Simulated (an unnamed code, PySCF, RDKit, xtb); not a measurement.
# C4H6F8O3Ru: which of the isomers drawn lies lowest?

Which of a sample of isomers of C4H6F8O3Ru is the most stable in the gas at 298.15 K, and what are its properties? The sample is small against all isomers, and the most stable one of this formula need not be in it. One structure proposed beforehand is put among the starts (marked given), to see whether the search confirms or beats it.

The funnel: GFN2-xTB relaxations, single points with a density functional, relaxations at PBE-D3(BJ)/def2-SVP, harmonic vibrations (at GFN2-xTB), and a last energy at a higher level. All values are calculated.

8 further runs of the same task are left out: 8 set aside as unsound or not needed.

## 1. Possible bonding patterns

Isomers were drawn by moving bonds and hydrogen atoms under normal valences; this is a sample, not all of them. O–O, O–halogen and N–halogen bonds and N–N–N chains are not drawn. That gives 1 candidate.

```
label                                                                         SMILES     spin
 c206  [OH2]->[Ru]12(<-[OH2])(<-[OH2])(<-[C](F)(F)=[C]->1(F)F)<-[C](F)(F)=[C]->2(F)F  singlet
```

Candidates are built by distance geometry, with a force field where one applies, in up to four conformers (letters a to d). 12 more come from a given structure, shaken or with two atoms exchanged.

## 2. Search with GFN2-xTB

All 15 starts are relaxed the same way. One of them, c001 (given structure shaken), in full:

start.xyz

```xyz
22
c001
C      1.849100    -0.201784     1.435200
C      1.895901     0.101965    -0.125041
C     -1.492574    -0.802270     0.972199
C     -1.699346    -0.170854    -0.358761
F      1.875269    -1.436576     1.434095
F      1.282763     0.617760     2.751226
F      2.843408    -0.296102    -0.551851
F      3.115960     1.616304    -0.017508
F     -1.674522     0.250653     1.700230
F     -1.786350    -1.939685     1.550911
F     -3.140293     0.665224     0.156458
F     -2.786871    -1.007373    -1.390885
O      0.728969    -1.916250    -1.047058
O     -0.219241     1.952856     1.103400
O     -0.366737     1.048032    -1.881665
Ru     0.012025    -0.210586    -0.230158
H      0.104020    -2.499520    -1.038077
H      0.761913    -2.582177    -0.614980
H     -0.695580     2.373259     0.387219
H      0.275291     2.635589     0.657837
H     -0.411967     0.964005    -2.341456
H      0.758231     0.924067    -2.226738
```

Run with:

```
$ xtb start.xyz --gfn 2 --opt
```

Standard output (excerpt; [...] marks lines left out):

```text
* xtb version 6.7.1
[...]
          :  # basis functions                  76          :
[...]
          :  # electrons                       104          :
[...]
          :  Hamiltonian                  GFN2-xTB          :
[...]
          :  net charge                          0          :
          :  unpaired electrons                  0          :
[...]
   *** convergence criteria satisfied after 19 iterations ***
[...]
   *** GEOMETRY OPTIMIZATION CONVERGED AFTER 44 ITERATIONS ***
[...]
   *** convergence criteria satisfied after 3 iterations ***
[...]
         ::                     SUMMARY                     ::
         :::::::::::::::::::::::::::::::::::::::::::::::::::::
         :: total energy             -64.907981987612 Eh    ::
         :: gradient norm              0.000321111909 Eh/a0 ::
         :: HOMO-LUMO gap              1.999152793974 eV    ::
         ::.................................................::
         :: SCC energy               -65.156507864736 Eh    ::
         :: -> isotropic ES            0.137360247427 Eh    ::
         :: -> anisotropic ES         -0.002869012086 Eh    ::
         :: -> anisotropic XC         -0.040376471905 Eh    ::
         :: -> dispersion             -0.021207641112 Eh    ::
         :: repulsion energy           0.248525877124 Eh    ::
         :: add. restraining           0.000000000000 Eh    ::
         :: total charge              -0.000000000000 e     ::
         :::::::::::::::::::::::::::::::::::::::::::::::::::::
[...]
        52        2.0000           -0.3856294             -10.4935 (HOMO)
        53                         -0.3121619              -8.4944 (LUMO)
[...]
     #   Z          covCN         q      C6AA      α(0)
     1   6 C        3.463     0.266    18.351     6.446
     2   6 C        3.464     0.239    18.745     6.512
     3   6 C        3.463     0.266    18.344     6.444
     4   6 C        3.464     0.239    18.744     6.512
     5   9 F        0.794    -0.197    11.205     3.954
     6   9 F        0.790    -0.170    10.930     3.905
     7   9 F        0.789    -0.219    11.431     3.994
     8   9 F        0.789    -0.218    11.418     3.991
     9   9 F        0.790    -0.169    10.915     3.903
    10   9 F        0.794    -0.197    11.205     3.954
    11   9 F        0.789    -0.215    11.395     3.988
    12   9 F        0.789    -0.221    11.459     3.999
    13   8 O        2.138    -0.419    21.165     6.213
    14   8 O        2.195    -0.405    20.896     6.174
[...]
     #   Z sym  total        # sym  WBO       # sym  WBO       # sym  WBO
 ---------------------------------------------------------------------------
     1   6 C    3.754 --     2 C    1.139     6 F    0.932     5 F    0.900
                            16 Ru   0.697
     2   6 C    3.687 --     1 C    1.139     8 F    0.892     7 F    0.890
                            16 Ru   0.662
     3   6 C    3.755 --     4 C    1.139     9 F    0.933    10 F    0.899
                            16 Ru   0.697
     4   6 C    3.687 --     3 C    1.139    11 F    0.895    12 F    0.887
                            16 Ru   0.662
     5   9 F    1.129 --     1 C    0.900    16 Ru   0.131
     6   9 F    1.161 --     1 C    0.932    16 Ru   0.132
     7   9 F    1.090 --     2 C    0.890    16 Ru   0.112
     8   9 F    1.093 --     2 C    0.892    16 Ru   0.110
     9   9 F    1.163 --     3 C    0.933    16 Ru   0.132
[...]
molecular dipole:
                 x           y           z       tot (Debye)
 q only:        0.078       0.569      -2.082
   full:        0.108       0.499      -2.367       6.156
molecular quadrupole (traceless):
[...]
          | TOTAL ENERGY              -64.907981987612 Eh   |
          | GRADIENT NORM               0.000321111909 Eh/α |
          | HOMO-LUMO GAP               1.999152793974 eV   |
           -------------------------------------------------
[...]
```

## 3. The minima found

15 of the 15 relaxations converged; 7 ended on a minimum already found. 8 distinct structures remain:

```
label    start                                                                       SMILES after     spin  energy (kcal/mol)           note
 c080  altered  [OH2][RuH2]1234([OH2])[O]([C]1([F])([F])[C]2([F])[F])[C]3([F])([F])[C]4([F])[F] ‡  singlet                0.0               
 c825  altered        [OH2][Ru]1([OH2])([F])([O][C]([F])([F])[F])[CH2][C]([F])([F])[C]1([F])[F] ‡  triplet                0.7               
c206a    given    [OH2][Ru]12([OH2])([OH2])([C]([F])([F])[C]1([F])[F])[C]([F])([F])[C]2([F])[F] ‡  singlet                9.7               
 c560  altered      [OH2].[OH2].[OH2][Ru]12([C]([F])([F])[C]1([F])[F])[C]([F])([F])[C]2([F])[F] ‡  triplet               38.6  loosely bound
 c272  altered       [F][C]1([F])[C]([F])([F])[Ru]12[C]([F])([F])[C]2([F])[F].[OH2].[OH2].[OH2] ‡  triplet               39.4  loosely bound
c206b    drawn           [F][C]([F])[C]([F])[F].[OH2].[OH2].[OH2][Ru]1[C]([F])([F])[C]1([F])[F] ‡  singlet               54.4  loosely bound
c206c    drawn     [OH2].[OH2][Ru]123([OH2])([F][C]([F])[C]1([F])[F]2)[C]([F])([F])[C]3([F])[F] ‡  singlet               55.4     fell apart
 c700  altered      [OH2].[OH2].[OH2][Ru]12([F])([F])([C]([F])([F])[F])[C][C]1([F])[C]2([F])[F] ‡  singlet               78.6     fell apart
```

‡ marks the bonded skeleton alone, with all bonds drawn single: no Lewis structure was assigned that passes a check against the bond lengths.

GFN2-xTB has no spin polarisation, so it can't rank spin states and is rough for open shells.

## 4. Screening with a density functional

A choice of the minima (the low ones first, few conformers of a pattern, up to a cap) and the lowest that fell apart get a single point at r2SCAN-D4/def2-SVP on the tight-binding geometry, and one at HF/STO-3G for comparison. The lowest singlets are also tried as triplets at the same geometry (label ending in t). The first, c206a:

input.yaml

```yaml
crystal:
  periodic: [false, false, false]
  atoms:
    - {symbol: C, position_ang: [1.521320, -0.336040, 1.192180]}
    - {symbol: C, position_ang: [1.969930, 0.286690, -0.021380]}
    - {symbol: C, position_ang: [-1.443160, -0.627870, 1.171550]}
    - {symbol: C, position_ang: [-1.988160, -0.102050, -0.048540]}
    - {symbol: F, position_ang: [1.784850, -1.661230, 1.363620]}
    - {symbol: F, position_ang: [1.618360, 0.301870, 2.368950]}
    - {symbol: F, position_ang: [2.729500, -0.465070, -0.882310]}
    - {symbol: F, position_ang: [2.519860, 1.537070, 0.057320]}
    - {symbol: F, position_ang: [-1.678420, -0.022360, 2.346170]}
    - {symbol: F, position_ang: [-1.446650, -1.979110, 1.341260]}
    - {symbol: F, position_ang: [-2.771590, 1.017690, 0.023020]}
    - {symbol: F, position_ang: [-2.576440, -0.985070, -0.918530]}
    - {symbol: O, position_ang: [0.198890, -1.951800, -0.998540]}
    - {symbol: O, position_ang: [-0.212350, 2.104720, 0.843930]}
    - {symbol: O, position_ang: [-0.087470, 1.066280, -2.219920]}
    - {symbol: Ru, position_ang: [-0.007920, 0.080350, -0.032230]}
    - {symbol: H, position_ang: [-0.523020, -2.542400, -0.734650]}
    - {symbol: H, position_ang: [1.024970, -2.384980, -0.735290]}
    - {symbol: H, position_ang: [-1.048450, 2.535600, 0.616220]}
    - {symbol: H, position_ang: [0.514720, 2.696850, 0.604590]}
    - {symbol: H, position_ang: [-0.822080, 0.639160, -2.674640]}
    - {symbol: H, position_ang: [0.723310, 0.791710, -2.662790]}
basis:
  gaussian:
    orbitals: def2-SVP
hamiltonian:
  xc: {name: r2SCAN}
  dispersion: d4
scf:
  lower_state_search: off
output: {orbitals: {seedname: orbitals}}
```

Run with:

```
$ dft run input.yaml --threads 8 --pin off --max-ram 13920MiB --events-out events.jsonl --progress --plain --runs-dir runs
```

Standard output (excerpt; [...] marks lines left out):

```text
Warning: RAYON_NUM_THREADS=8 ignored (pool sized by the plan → 8); use --threads N
Functional definition: r2SCAN
  name "r2SCAN"
[...]
2892 factors; their error is unknown
[...]
mean field -34665.89539175 eV, -1273.9481582590 hartree, gradient 3.6e-6 eV, S^2 0.000000; 0 other end points of the search recorded, 0 dependent functions left out
reference -34665.89541880 eV, -1273.9481592530 hartree; 71, 71 occupied and 200, 200 virtual orbitals, 2892 factors
Total energy: -34666.11090231 eV, -1273.9560781260 hartree
Checks for a lower state left out: stability, starts, cluster_reference, orbital_swaps, neighbouring_geometries, increment
```

Run time: 2.1 s. Hardware: 8 threads of Intel Xeon 6975P-C (Granite Rapids), shared host; peak memory 0.62 GiB.

Relative energies in kcal/mol, each column from its lowest structure that stays in one piece:

```
 label                                                                             SMILES     spin  GFN2-xTB  HF/STO-3G  r2SCAN-D4/def2-SVP
  c825        [OH2][Ru]1([OH2])([F])([O][C]([F])([F])[F])[CH2][C]([F])([F])[C]1([F])[F] ‡  triplet       0.7        0.0                 0.0
 c206a    [OH2][Ru]12([OH2])([OH2])([C]([F])([F])[C]1([F])[F])[C]([F])([F])[C]2([F])[F] ‡  singlet       9.7       53.6                35.4
  c080  [OH2][RuH2]1234([OH2])[O]([C]1([F])([F])[C]2([F])[F])[C]3([F])([F])[C]4([F])[F] ‡  singlet       0.0       54.2                63.0
  c560      [OH2].[OH2].[OH2][Ru]12([C]([F])([F])[C]1([F])[F])[C]([F])([F])[C]2([F])[F] ‡  triplet      38.6       62.3                66.8
  c272       [F][C]1([F])[C]([F])([F])[Ru]12[C]([F])([F])[C]2([F])[F].[OH2].[OH2].[OH2] ‡  triplet      39.4       63.5                68.1
c206at    [OH2][Ru]12([OH2])([OH2])([C]([F])([F])[C]1([F])[F])[C]([F])([F])[C]2([F])[F] ‡  triplet         –          –                78.1
 c080t  [OH2][RuH2]1234([OH2])[O]([C]1([F])([F])[C]2([F])[F])[C]3([F])([F])[C]4([F])[F] ‡  triplet         –          –               105.0
 c206c     [OH2].[OH2][Ru]123([OH2])([F][C]([F])[C]1([F])[F]2)[C]([F])([F])[C]3([F])[F] ‡  singlet      55.4      151.4               107.2
```

‡ marks the bonded skeleton alone, with all bonds drawn single: no Lewis structure was assigned that passes a check against the bond lengths.

## 5. Refinement at PBE-D3(BJ)/def2-SVP

3 candidates are relaxed at PBE-D3(BJ)/def2-SVP (chosen among the lowest in one piece, with other spins of them). The first, c206a:

input.yaml, as its differences from that of step 4:

```diff
@@ -26,9 +26,5 @@
 basis:
-  gaussian:
-    orbitals: def2-SVP
-hamiltonian:
-  xc: {name: r2SCAN}
-  dispersion: d4
-scf:
-  lower_state_search: off
-output: {orbitals: {seedname: orbitals}}
+  gaussian: {orbitals: def2-SVP}
+hamiltonian: {xc: {name: PBE}, dispersion: d3bj}
+scf: {lower_state_search: "off"}
+relax: {f_tol: 0.006}
```

Run with:

```
$ dft run input.yaml --threads 8 --pin off --max-ram 13920MiB --events-out events.jsonl --progress --plain --runs-dir runs
```

Standard output:

```text
Warning: RAYON_NUM_THREADS=8 ignored (pool sized by the plan → 8); use --threads N
The last accepted step is kept in runs//last_step.txt (removed where the run ends without a failure and the disk answers)
Functional definition: PBE
  name "PBE"
  parameter kappa = 0.804
  parameter beta = 0.06672455060314922
  exchange = pbe_x(kappa = kappa, mu = beta*pi^2/3)
  correlation = pbe_c(beta = beta)
these checks for a lower state are left out or cut short: stability, starts, cluster_reference, orbital_swaps, neighbouring_geometries, increment
2892 factors; their error is unknown
mean field evaluation 1: about -34632.7887 eV, gradient 9.4e1 eV
mean field evaluation 2: about -34528.6081 eV, gradient 2.2e2 eV
mean field evaluation 4: about -34648.0993 eV, gradient 1.5e1 eV
mean field evaluation 8: about -34648.5641 eV, gradient 1.6e0 eV
mean field evaluation 16: about -34648.3914 eV, gradient 4.8e-2 eV
mean field -34648.39144932 eV, -1273.3049002391 hartree, gradient 3.4e-6 eV, S^2 0.000000; 0 other end points of the search recorded, 0 dependent functions left out
the calculation of the forces begins
reference -34648.39153099 eV, -1273.3049032408 hartree; 71, 71 occupied and 200, 200 virtual orbitals, 2892 factors
relax step   1: F+E_penalty+E_count = -34649.05561887 eV  Δ(F+E_penalty+E_count) = +0.000e0 eV  max|allowed force component| = 1.424e0 eV/Å  Δτ_max = 0.0000 Å  (26 SCF iters, accepted)
these checks for a lower state are left out or cut short: stability, starts, cluster_reference, orbital_swaps, neighbouring_geometries, increment
2892 factors; their error is unknown
mean field evaluation 32: about -34648.9125 eV, gradient 5.1e-1 eV
mean field -34648.73724731 eV, -1273.3176080812 hartree, gradient 9.9e-7 eV, S^2 0.000000; 0 other end points of the search recorded, 0 dependent functions left out
the calculation of the forces begins
reference -34648.73732908 eV, -1273.3176110862 hartree; 71, 71 occupied and 200, 200 virtual orbitals, 2892 factors
relax step   2: F+E_penalty+E_count = -34649.40661542 eV  Δ(F+E_penalty+E_count) = -3.510e-1 eV  max|allowed force component| = 4.237e-1 eV/Å  Δτ_max = 0.1950 Å  (29 SCF iters, accepted)
these checks for a lower state are left out or cut short: stability, starts, cluster_reference, orbital_swaps, neighbouring_geometries, increment
2892 factors; their error is unknown
mean field -34648.79192022 eV, -1273.3196172734 hartree, gradient 9.6e-7 eV, S^2 0.000000; 0 other end points of the search recorded, 0 dependent functions left out
the calculation of the forces begins
reference -34648.79200179 eV, -1273.3196202711 hartree; 71, 71 occupied and 200, 200 virtual orbitals, 2892 factors
relax step   3: F+E_penalty+E_count = -34649.46260711 eV  Δ(F+E_penalty+E_count) = -5.599e-2 eV  max|allowed force component| = 3.594e-1 eV/Å  Δτ_max = 0.0841 Å  (22 SCF iters, accepted)
[... 5 lines left out ...]
relax step   4: F+E_penalty+E_count = -34649.47819854 eV  Δ(F+E_penalty+E_count) = -1.559e-2 eV  max|allowed force component| = 3.277e-1 eV/Å  Δτ_max = 0.0678 Å  (22 SCF iters, accepted)
[... 5 lines left out ...]
relax step   5: F+E_penalty+E_count = -34649.48674348 eV  Δ(F+E_penalty+E_count) = -8.545e-3 eV  max|allowed force component| = 2.140e-1 eV/Å  Δτ_max = 0.0367 Å  (23 SCF iters, accepted)
[... 6 lines left out ...]
relax step   6: F+E_penalty+E_count = -34649.49165146 eV  Δ(F+E_penalty+E_count) = -4.908e-3 eV  max|allowed force component| = 1.061e-1 eV/Å  Δτ_max = 0.0446 Å  (23 SCF iters, accepted)
[... 5 lines left out ...]
relax step   7: F+E_penalty+E_count = -34649.49263635 eV  Δ(F+E_penalty+E_count) = -9.849e-4 eV  max|allowed force component| = 5.182e-2 eV/Å  Δτ_max = 0.0179 Å  (23 SCF iters, accepted)
[... 5 lines left out ...]
relax step   8: F+E_penalty+E_count = -34649.49300099 eV  Δ(F+E_penalty+E_count) = -3.646e-4 eV  max|allowed force component| = 3.324e-2 eV/Å  Δτ_max = 0.0099 Å  (24 SCF iters, accepted)
[... 5 lines left out ...]
relax step   9: F+E_penalty+E_count = -34649.49306772 eV  Δ(F+E_penalty+E_count) = -6.673e-5 eV  max|allowed force component| = 6.883e-3 eV/Å  Δτ_max = 0.0035 Å  (24 SCF iters, accepted)
these checks for a lower state are left out or cut short: stability, starts, cluster_reference, orbital_swaps, neighbouring_geometries, increment
2892 factors; their error is unknown
mean field -34648.82182234 eV, -1273.3207161559 hartree, gradient 1.8e-6 eV, S^2 0.000000; 0 other end points of the search recorded, 0 dependent functions left out
the calculation of the forces begins
reference -34648.82190377 eV, -1273.3207191484 hartree; 71, 71 occupied and 200, 200 virtual orbitals, 2892 factors
relax step  10: F+E_penalty+E_count = -34649.49307553 eV  Δ(F+E_penalty+E_count) = -7.812e-6 eV  max|allowed force component| = 2.979e-3 eV/Å  Δτ_max = 0.0013 Å  (14 SCF iters, accepted)
Total energy: -34649.49315696 eV, -1273.3453872481 hartree
Atom 0 at     1.478531    -0.379188     1.148889 Å, force     0.001052     0.000233    -0.001296 eV/Å
Atom 1 at     2.039083     0.342831     0.016580 Å, force     0.001218     0.000962    -0.000015 eV/Å
Atom 2 at    -1.390522    -0.662587     1.127200 Å, force    -0.000100     0.000835    -0.000712 eV/Å
Atom 3 at    -2.065523    -0.056377    -0.010729 Å, force    -0.000774    -0.002210    -0.002718 eV/Å
Atom 4 at     1.796475    -1.738137     1.209432 Å, force    -0.000835    -0.000136    -0.000395 eV/Å
Atom 5 at     1.533656     0.122990     2.402113 Å, force    -0.000403     0.000409    -0.000599 eV/Å
Atom 6 at     2.928479    -0.310152    -0.809689 Å, force    -0.000971     0.000011     0.000577 eV/Å
Atom 7 at     2.523798     1.621197     0.253569 Å, force    -0.000349    -0.000650     0.000159 eV/Å
Atom 8 at    -1.558084    -0.187547     2.381207 Å, force     0.000081     0.000413    -0.000260 eV/Å
Atom 9 at    -1.441900    -2.058017     1.179664 Å, force     0.000864    -0.000087    -0.000503 eV/Å
Atom 10 at    -2.787666     1.106514     0.226302 Å, force    -0.000107     0.001124     0.001099 eV/Å
Atom 11 at    -2.807123    -0.860812    -0.848064 Å, force     0.000516     0.001157     0.001175 eV/Å
Atom 12 at     0.192057    -1.862156    -1.004657 Å, force     0.000118    -0.000822     0.000740 eV/Å
Atom 13 at    -0.208334     2.057191     0.724330 Å, force     0.001233     0.002079    -0.001170 eV/Å
Atom 14 at    -0.082539     1.035320    -2.262991 Å, force     0.000241    -0.000607    -0.000370 eV/Å
Atom 15 at    -0.008730     0.107243    -0.127238 Å, force    -0.000501    -0.000659     0.002979 eV/Å
Atom 16 at    -0.532227    -2.347881    -0.544217 Å, force    -0.000198    -0.000326    -0.000235 eV/Å
Atom 17 at     0.995904    -2.195533    -0.541074 Å, force     0.000308    -0.000290    -0.000358 eV/Å
Atom 18 at    -1.055692     2.444833     0.421287 Å, force    -0.000161    -0.000888     0.000535 eV/Å
Atom 19 at     0.525021     2.621565     0.403582 Å, force    -0.001351    -0.000940     0.000824 eV/Å
Atom 20 at    -0.805461     0.524676    -2.678049 Å, force     0.000473     0.000247     0.000274 eV/Å
Atom 21 at     0.730798     0.674039    -2.667455 Å, force    -0.000354     0.000143     0.000271 eV/Å
Dipole moment:    -0.025786     0.304175    -1.030233 e Å
Checks for a lower state left out: stability, starts, cluster_reference, orbital_swaps, neighbouring_geometries, increment
```

It took 16 s on 8 threads of Intel Xeon 6975P-C (Granite Rapids), shared host; peak memory 0.62 GiB.

Energy change by step (eV): 0.0000, -0.3510, -0.4070, -0.4226, -0.4311, -0.4360, -0.4370, -0.4374, -0.4374, -0.4375.

After the run. Some bond lengths: C1–C2 1.455 Å, C3–C4 1.455 Å, C1–F5 1.397 Å, C1–F6 1.351 Å, C2–F7 1.378 Å, C2–F8 1.388 Å, C3–F9 1.351 Å, C3–F10 1.397 Å, C4–F11 1.389 Å, C4–F12 1.378 Å, C1–Ru16 2.019 Å, C2–Ru16 2.066 Å, C3–Ru16 2.019 Å, C4–Ru16 2.067 Å, O13–Ru16 2.165 Å, O14–Ru16 2.137 Å. Some angles: C1–C2–F7 118.7°, C1–C2–F8 117.3°, C1–C2–Ru16 67.4°, F7–C2–F8 108.3°, F7–C2–Ru16 122.9°, F8–C2–Ru16 117.6°, C2–C1–F5 115.4°, C2–C1–F6 121.4°, C2–C1–Ru16 70.9°, F5–C1–F6 108.2°.

(Continued in part 2 of 2.)
